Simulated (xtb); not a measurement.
# C3H4Br2 (SMILES C/C(Br)=C\Br): GFN2-xTB

What is the vertical ionisation energy of C3H4Br2 at GFN2-xTB? 

The results are computed with xtb 6.7.1.

13 further runs of the same task are left out: 13 set aside as unsound or not needed.

### Step 1. The system as given

C3H4Br2 has 9 atoms, charge 0, and is taken as a singlet. SMILES: `C/C(Br)=C\Br`. Geometry: relaxed at GFN2-xTB.

Bond lengths: C1–C2 1.490 Å, C2–Br3 1.912 Å, C2–C4 1.325 Å, C4–Br5 1.889 Å, C1–H6 1.086 Å, C1–H7 1.091 Å, C1–H8 1.091 Å, C4–H9 1.077 Å. Some angles: C1–C2–Br3 116.9°, C1–C2–C4 125.9°, Br3–C2–C4 117.2°, C2–C4–Br5 121.4°, C2–C1–H6 111.3°, C2–C1–H7 110.0°, C2–C1–H8 110.0°, C2–C4–H9 124.5°, Br5–C4–H9 114.1°, H6–C1–H7 108.9°.

### Step 2. Energy and gradient at GFN2-xTB

File struc.xyz:

```xyz
9

C      0.04411000    -0.80032000    -0.82973000
C     -0.24775000     0.46501000    -0.10001000
Br    -1.21062000     1.81212000    -1.05527000
C      0.10165000     0.74149000     1.14831000
Br     1.05919000    -0.50051000     2.20147000
H     -0.35547000    -0.77536000    -1.83934000
H      1.12178000    -0.96208000    -0.88025000
H     -0.39159000    -1.64700000    -0.29796000
H     -0.12130000     1.66666000     1.65278000
```

Started as:

```
$ xtb struc.xyz --grad --uhf 0 --parallel 1 > run.log 2> xtb.err
```

What it wrote, shortened:

```text
* xtb version 6.7.1
[...]
          :  # basis functions                  36          :
[...]
          :  # electrons                        30          :
[...]
          :  Hamiltonian                  GFN2-xTB          :
[...]
          :  net charge                          0          :
          :  unpaired electrons                  0          :
[...]
   *** convergence criteria satisfied after 13 iterations ***
[...]
         ::                     SUMMARY                     ::
         :::::::::::::::::::::::::::::::::::::::::::::::::::::
         :: total energy             -16.601093365517 Eh    ::
         :: gradient norm              0.000484213091 Eh/a0 ::
         :: HOMO-LUMO gap              3.917625761333 eV    ::
         ::.................................................::
         :: SCC energy               -16.752543354408 Eh    ::
         :: -> isotropic ES            0.007582698368 Eh    ::
         :: -> anisotropic ES          0.000311031190 Eh    ::
         :: -> anisotropic XC          0.003904896024 Eh    ::
         :: -> dispersion             -0.006875794188 Eh    ::
         :: repulsion energy           0.151449988891 Eh    ::
         :: add. restraining           0.000000000000 Eh    ::
         :: total charge               0.000000000000 e     ::
         :::::::::::::::::::::::::::::::::::::::::::::::::::::
[...]
        15        2.0000           -0.4082301             -11.1085 (HOMO)
        16                         -0.2642600              -7.1909 (LUMO)
[...]
     #   Z          covCN         q      C6AA      α(0)
     1   6 C        3.804    -0.107    22.532     6.758
     2   6 C        2.972     0.081    26.194     8.395
     3  35 Br       1.091    -0.145   189.041    22.169
     4   6 C        2.955     0.017    27.640     8.623
     5  35 Br       1.018    -0.140   188.875    22.159
     6   1 H        0.925     0.071     2.069     2.250
     7   1 H        0.924     0.074     2.046     2.237
     8   1 H        0.924     0.074     2.046     2.237
     9   1 H        0.927     0.075     2.036     2.231
[...]
     #   Z sym  total        # sym  WBO       # sym  WBO       # sym  WBO
 ---------------------------------------------------------------------------
     1   6 C    3.989 --     2 C    1.036     6 H    0.982     8 H    0.960
                             7 H    0.960
     2   6 C    3.940 --     4 C    1.832     1 C    1.036     3 Br   0.984
     3  35 Br   1.144 --     2 C    0.984
     4   6 C    3.932 --     2 C    1.832     5 Br   1.008     9 H    0.962
     5  35 Br   1.164 --     4 C    1.008
     6   1 H    0.995 --     1 C    0.982
     7   1 H    0.995 --     1 C    0.960
     8   1 H    0.995 --     1 C    0.960
     9   1 H    0.994 --     4 C    0.962
 ---------------------------------------------------------------------------
[...]
molecular dipole:
                 x           y           z       tot (Debye)
 q only:        0.045      -0.341      -0.284
   full:        0.021      -0.247      -0.234       0.867
molecular quadrupole (traceless):
[...]
          | TOTAL ENERGY              -16.601093365517 Eh   |
          | GRADIENT NORM               0.000484213091 Eh/α |
          | HOMO-LUMO GAP               3.917625761333 eV   |
           -------------------------------------------------
[...]
```

Standard error:

```text
normal termination of xtb
```

It took 0.029 s on 1 thread of AMD EPYC 9R45 (Zen 5), shared host.

### Step 3. The doublet cation, same level

File geom.xyz:

```xyz
9

C      0.044110    -0.800320    -0.829730
C     -0.247750     0.465010    -0.100010
Br    -1.210620     1.812120    -1.055270
C      0.101650     0.741490     1.148310
Br     1.059190    -0.500510     2.201470
H     -0.355470    -0.775360    -1.839340
H      1.121780    -0.962080    -0.880250
H     -0.391590    -1.647000    -0.297960
H     -0.121300     1.666660     1.652780
```

Started as:

```
$ xtb -c 1 -u 1 --grad --gfn 2 --parallel 1 -- geom.xyz > geom.out
```

What it wrote, shortened:

```text
* xtb version 6.7.1
[...]
          :  # basis functions                  36          :
[...]
          :  # electrons                        29          :
[...]
          :  Hamiltonian                  GFN2-xTB          :
[...]
          :  net charge                          1          :
          :  unpaired electrons                  1          :
[...]
   *** convergence criteria satisfied after 15 iterations ***
[...]
         ::                     SUMMARY                     ::
         :::::::::::::::::::::::::::::::::::::::::::::::::::::
         :: total energy             -16.084289458249 Eh    ::
         :: gradient norm              0.069928952065 Eh/a0 ::
         :: HOMO-LUMO gap              3.930997890668 eV    ::
         ::.................................................::
         :: SCC energy               -16.235739447140 Eh    ::
         :: -> isotropic ES            0.105134646685 Eh    ::
         :: -> anisotropic ES         -0.010026298229 Eh    ::
         :: -> anisotropic XC          0.009072037256 Eh    ::
         :: -> dispersion             -0.006219369184 Eh    ::
         :: repulsion energy           0.151449988891 Eh    ::
         :: add. restraining           0.000000000000 Eh    ::
         :: total charge               1.000000000000 e     ::
         :::::::::::::::::::::::::::::::::::::::::::::::::::::
[...]
        15        1.0011           -0.6258130             -17.0292 (HOMO)
        16                         -0.4813515             -13.0982 (LUMO)
[...]
     #   Z          covCN         q      C6AA      α(0)
     1   6 C        3.804    -0.151    23.410     6.888
     2   6 C        2.972     0.132    25.108     8.219
     3  35 Br       1.091     0.159   180.691    21.674
     4   6 C        2.955     0.054    26.787     8.489
     5  35 Br       1.018     0.179   180.140    21.641
     6   1 H        0.925     0.139     1.470     1.896
     7   1 H        0.924     0.161     1.321     1.797
     8   1 H        0.924     0.160     1.323     1.799
     9   1 H        0.927     0.167     1.283     1.771
[...]
          | TOTAL ENERGY              -16.084289458249 Eh   |
          | GRADIENT NORM               0.069928952065 Eh/α |
          | HOMO-LUMO GAP               3.930997890668 eV   |
           -------------------------------------------------
[...]
```

Standard error:

```text
normal termination of xtb
```

Run time: 0.031 s. Hardware: 1 thread of AMD EPYC 9R45 (Zen 5), shared host.

### Step 4. Outcome

At GFN2-xTB:

```
                                          quantity          value
                     singlet C3H4Br2: total energy   -16.60109 Eh
                    singlet C3H4Br2: dipole moment         0.87 D
                      singlet C3H4Br2: HOMO energy      -11.11 eV
                      singlet C3H4Br2: LUMO energy       -7.19 eV
                    singlet C3H4Br2: HOMO–LUMO gap        3.92 eV
                singlet C3H4Br2: dispersion energy  -18.05 kJ/mol
         singlet C3H4Br2: largest force on an atom     0.016 eV/Å
   singlet C3H4Br2: mean polarisability (D4 model)     77.1 bohr³
                      doublet cation: total energy   -16.08429 Eh
       doublet cation: HOMO energy (partly filled)      -17.03 eV
                       doublet cation: LUMO energy      -13.10 eV
                 doublet cation: dispersion energy  -16.33 kJ/mol
          doublet cation: largest force on an atom     2.600 eV/Å
    doublet cation: mean polarisability (D4 model)     74.2 bohr³
vertical ionisation energy (to the doublet cation)      14.063 eV
```

The vertical ionisation energy comes to 14.06 eV (324 kcal/mol). No empirical shift is applied, and without it xTB methods put this difference several eV too high. Mulliken charges (doublet cation) run from -0.15 on C1 to +0.18 on Br5.
